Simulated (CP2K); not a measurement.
# C2H8FNSi (SMILES FCNC[SiH3]): PM6

What is the energy difference between two shapes of C2H8FNSi at PM6? 

The calculation is run with CP2K 2026.2.

4 further runs of the same task are left out: 1 that didn't finish, 3 set aside as unsound or not needed.

### 1 The structure to begin with

C2H8FNSi: 13 atoms, total charge 0, spin state singlet. As SMILES, `FCNC[SiH3]`. Geometry: a rough force-field guess. This is one conformer, not always the lowest.

Bond lengths: F1–C2 1.302 Å, C2–N3 1.447 Å, N3–C4 1.430 Å, C4–Si5 1.882 Å, C2–H6 1.110 Å, C2–H7 1.110 Å, N3–H8 0.983 Å, C4–H9 1.047 Å, C4–H10 1.166 Å, Si5–H11 1.455 Å, Si5–H12 1.491 Å, Si5–H13 1.433 Å. Some angles: F1–C2–N3 105.4°, C2–N3–C4 112.6°, N3–C4–Si5 113.8°, F1–C2–H6 110.8°, F1–C2–H7 108.9°, N3–C2–H6 113.4°, N3–C2–H7 111.0°, C2–N3–H8 106.9°, C4–N3–H8 114.3°, N3–C4–H9 112.1°.

### 2 Energy and gradient at PM6

Contents of qs.inp:

```
&GLOBAL
  PROJECT qs
  RUN_TYPE ENERGY_FORCE
  PRINT_LEVEL MEDIUM
&END GLOBAL
&FORCE_EVAL
  METHOD Quickstep
  &DFT
    CHARGE 0
    MULTIPLICITY 1
    &QS
      METHOD PM6
      EPS_DEFAULT 1.0E-10
      &SE
        &COULOMB
          CUTOFF [angstrom] 50
          RC_RANGE [angstrom] 0
        &END COULOMB
        &EXCHANGE
          CUTOFF [angstrom] 50
          RC_RANGE [angstrom] 0
        &END EXCHANGE
      &END SE
    &END QS
    &POISSON
      PERIODIC NONE
      POISSON_SOLVER ANALYTIC
    &END POISSON
    &SCF
      SCF_GUESS ATOMIC
      EPS_SCF 1.0E-07
      MAX_SCF 40
      &OT ON
        MINIMIZER DIIS
        PRECONDITIONER FULL_ALL
      &END OT
      &OUTER_SCF
        EPS_SCF 1.0E-07
        MAX_SCF 5
      &END OUTER_SCF
    &END SCF
    &PRINT
      &MOMENTS
        PERIODIC F
        REFERENCE COM
        MAX_MOMENT 1
      &END MOMENTS
      &MO_CUBES
        NLUMO 3
        NHOMO -1
        WRITE_CUBE F
      &END MO_CUBES
      &HIRSHFELD OFF
      &END HIRSHFELD
    &END PRINT
  &END DFT
  &SUBSYS
    &CELL
      ABC [angstrom] 19 21.1 20.9
      PERIODIC NONE
    &END CELL
    &COORD
      F     -1.320900     1.580200     1.395200
      C     -0.022500     1.534700     1.304400
      N      0.281900     0.212900     0.801500
      C     -0.089500     0.048400    -0.569600
      Si     0.298500    -1.658300    -1.260800
      H      0.356100     2.350900     0.655100
      H      0.414700     1.687200     2.313500
      H     -0.139200    -0.430200     1.413900
      H      0.286700     0.815900    -1.173700
      H     -1.250600     0.151300    -0.586100
      H     -0.264900    -1.817800    -2.592500
      H     -0.253200    -2.711800    -0.360700
      H      1.723300    -1.798200    -1.325400
    &END COORD
    &TOPOLOGY
      &CENTER_COORDINATES
      &END CENTER_COORDINATES
    &END TOPOLOGY
  &END SUBSYS
  &PRINT
    &FORCES ON
    &END FORCES
  &END PRINT
&END FORCE_EVAL
```

Launch:

```console
$ OMP_NUM_THREADS=1 cp2k.psmp -i qs.inp -o qs.out
```

Log:

```text
CP2K| version string:                                       CP2K version 2026.2
[...]
 GLOBAL| Method name                                                        CP2K
[...]
 GLOBAL| Run type                                                   ENERGY_FORCE
[...]
                             - Atoms:                                         13
[...]
                             - Spherical basis functions:                     33
[...]
 Number of electrons:                                                         32
[...]
     1 OT DIIS     0.15E+00    0.0     0.27390492       -32.2863675607 -3.23E+01
[...]
     8 OT DIIS     0.15E+00    0.0     0.00000004       -39.5674030555 -1.36E-12
  *** SCF run converged in     8 steps ***
  Core-core repulsion energy [eV]:                           2474.88180267949201
  Core Hamiltonian energy [eV]:                             -1743.73643120206088
  Two-electron integral energy [eV]:                        -3615.65832845345403
  Electronic energy [eV]:                                   -3551.56559542878813
  Total energy [eV]:                                        -1076.68379274929566
  Atomic reference energy [eV]:                              1075.23147955436093
  Heat of formation [kcal/mol]:                               -33.49114055219089
[...]
 SE_DIPOLE| Moment [Debye]          0.29864418      -0.10194028       0.50025509
 SE_DIPOLE| Derivative [a.u.]       0.00000000       0.00000000       0.00000000
 *** WARNING in qs_scf_post_se.F:140 :: Printing of MO cube files not ***
 *** implemented for Semi-Empirical method.                           ***
 ENERGY| Total FORCE_EVAL ( QS ) energy [hartree]            -39.567403055463785
 FORCES| Atomic forces [hartree/bohr]
 FORCES|   Atom     x               y               z               |f|
 FORCES|      1 -8.34186075E-02  2.12792059E-02  1.21514880E-02   8.69432420E-02
 FORCES|      2  6.43408472E-02  1.93626048E-02  3.94317642E-03   6.73067881E-02
 FORCES|      3  5.16632430E-02  5.80431055E-04  3.03911014E-02   5.99420272E-02
 FORCES|      4 -5.59995204E-02 -3.04196187E-02 -1.72495040E-02   6.60215486E-02
 FORCES|      5 -2.55378531E-03 -8.20639337E-03  7.76191548E-03   1.15807618E-02
 FORCES|      6 -1.06415796E-03  2.53954123E-03 -3.25610850E-03   4.26426364E-03
 FORCES|      7  1.99164067E-03 -5.48969247E-04  4.73126809E-03   5.16264443E-03
 FORCES|      8 -8.21374859E-03 -2.78710809E-02  1.24648044E-02   3.16169918E-02
 FORCES|      9  1.38703509E-02  2.53667857E-02 -2.28410975E-02   3.68453007E-02
 FORCES|     10  9.08339840E-03 -1.68025947E-03 -1.57740458E-02   1.82798227E-02
 FORCES|     11 -4.61211963E-03  1.10387826E-03 -7.14558761E-03   8.57610734E-03
 FORCES|     12 -2.18976115E-04  2.34479121E-03 -2.64872879E-03   3.54425741E-03
 FORCES|     13  1.51314352E-02 -3.85091639E-03 -2.52868162E-03   1.58172096E-02
[...]
```

Run time: 1 s. Hardware: 1 thread of Arm Neoverse N1, shared host; peak memory 0.14 GiB.

### 3 The distorted shape at the same level

Contents of molecule.inp:

```
&GLOBAL
  PROJECT_NAME molecule
  RUN_TYPE ENERGY_FORCE
  PRINT_LEVEL MEDIUM
&END GLOBAL

&FORCE_EVAL
  METHOD QUICKSTEP
  &DFT
    &QS
      METHOD PM6
      EPS_DEFAULT 1.0E-10
      &SE
        &COULOMB
          CUTOFF [angstrom] 50
          RC_RANGE [angstrom] 0
        &END COULOMB
        &EXCHANGE
          CUTOFF [angstrom] 50
          RC_RANGE [angstrom] 0
        &END EXCHANGE
      &END SE
    &END QS
    &POISSON
      PERIODIC NONE
      POISSON_SOLVER ANALYTIC
    &END POISSON
    &SCF
      SCF_GUESS ATOMIC
      EPS_SCF 1.0E-07
      MAX_SCF 40
      &OT
        MINIMIZER DIIS
        PRECONDITIONER FULL_ALL
      &END OT
      &OUTER_SCF
        EPS_SCF 1.0E-07
        MAX_SCF 5
      &END OUTER_SCF
    &END SCF
    &PRINT
      &MOMENTS
        PERIODIC F
        REFERENCE COM
        MAX_MOMENT 1
      &END MOMENTS
      &MO_CUBES
        NLUMO 3
        NHOMO -1
        WRITE_CUBE F
      &END MO_CUBES
      &HIRSHFELD OFF
      &END HIRSHFELD
    &END PRINT
  &END DFT
  # structure
  &SUBSYS
    &CELL
      ABC 19 21.1 20.9
      PERIODIC NONE
    &END CELL
    &COORD
      F     -1.333925     1.572073     1.425354
      C     -0.010269     1.539019     1.299986
      N      0.279631     0.199355     0.776094
      C     -0.082036     0.050948    -0.535613
      Si     0.279961    -1.635448    -1.278740
      H      0.379368     2.385177     0.673241
      H      0.404898     1.670787     2.342677
      H     -0.133503    -0.454370     1.413493
      H      0.302665     0.823569    -1.146445
      H     -1.269349     0.161971    -0.609379
      H     -0.286611    -1.835746    -2.570521
      H     -0.219325    -2.730952    -0.396661
      H      1.708422    -1.783330    -1.343179
    &END COORD
    &TOPOLOGY
      &CENTER_COORDINATES
      &END CENTER_COORDINATES
    &END TOPOLOGY
  &END SUBSYS
  &PRINT
    &FORCES ON
    &END FORCES
  &END PRINT
&END FORCE_EVAL
```

Launch:

```console
$ OMP_NUM_THREADS=1 cp2k.psmp -i molecule.inp -o molecule.out
```

Log (excerpt; [...] marks lines left out):

```text
CP2K| version string:                                       CP2K version 2026.2
[...]
 GLOBAL| Method name                                                        CP2K
[...]
 GLOBAL| Run type                                                   ENERGY_FORCE
[...]
                             - Atoms:                                         13
[...]
                             - Spherical basis functions:                     33
[...]
 Number of electrons:                                                         32
[...]
     1 OT DIIS     0.15E+00    0.0     0.27481406       -32.3034698353 -3.23E+01
[...]
     8 OT DIIS     0.15E+00    0.0     0.00000005       -39.5617032802 -1.85E-12
  *** SCF run converged in     8 steps ***
  Core-core repulsion energy [eV]:                           2469.37781858247581
  Core Hamiltonian energy [eV]:                             -1743.58168673071236
  Two-electron integral energy [eV]:                        -3604.64965165718695
  Electronic energy [eV]:                                   -3545.90651255930607
  Total energy [eV]:                                        -1076.52869397682957
  Atomic reference energy [eV]:                              1075.23147955436093
  Heat of formation [kcal/mol]:                               -29.91447760768827
[...]
 SE_DIPOLE| Moment [Debye]          0.27016186      -0.24902425       0.59313538
 SE_DIPOLE| Derivative [a.u.]       0.00000000       0.00000000       0.00000000
 *** WARNING in qs_scf_post_se.F:140 :: Printing of MO cube files not ***
 *** implemented for Semi-Empirical method.                           ***
 ENERGY| Total FORCE_EVAL ( QS ) energy [hartree]            -39.561703280204753
[...]
```

Run time: 1 s. Hardware: 1 thread of Arm Neoverse N1, shared host; peak memory 0.14 GiB.

### 4 Results

At PM6:

| quantity | value |
| --- | --- |
| first shape: total energy | -39.56740 Eh |
| first shape: dipole moment | 0.59 D |
| first shape: heat of formation at this unrelaxed shape | -33.5 kcal/mol |
| first shape: largest force on an atom | 4.471 eV/Å |
| distorted shape: total energy | -39.56170 Eh |
| distorted shape: dipole moment | 0.70 D |
| distorted shape: heat of formation at this unrelaxed shape | -29.9 kcal/mol |
| distorted shape: largest force on an atom | 5.865 eV/Å |
| energy change with the atoms displaced | 0.155 eV |

With the atoms displaced the energy rises by 0.16 eV (3.6 kcal/mol). The first shape isn't relaxed at this level, so the change isn't measured from a minimum. The largest force (first shape) is 4.47 eV/Å: the shape isn't a stationary point for this species at this level.
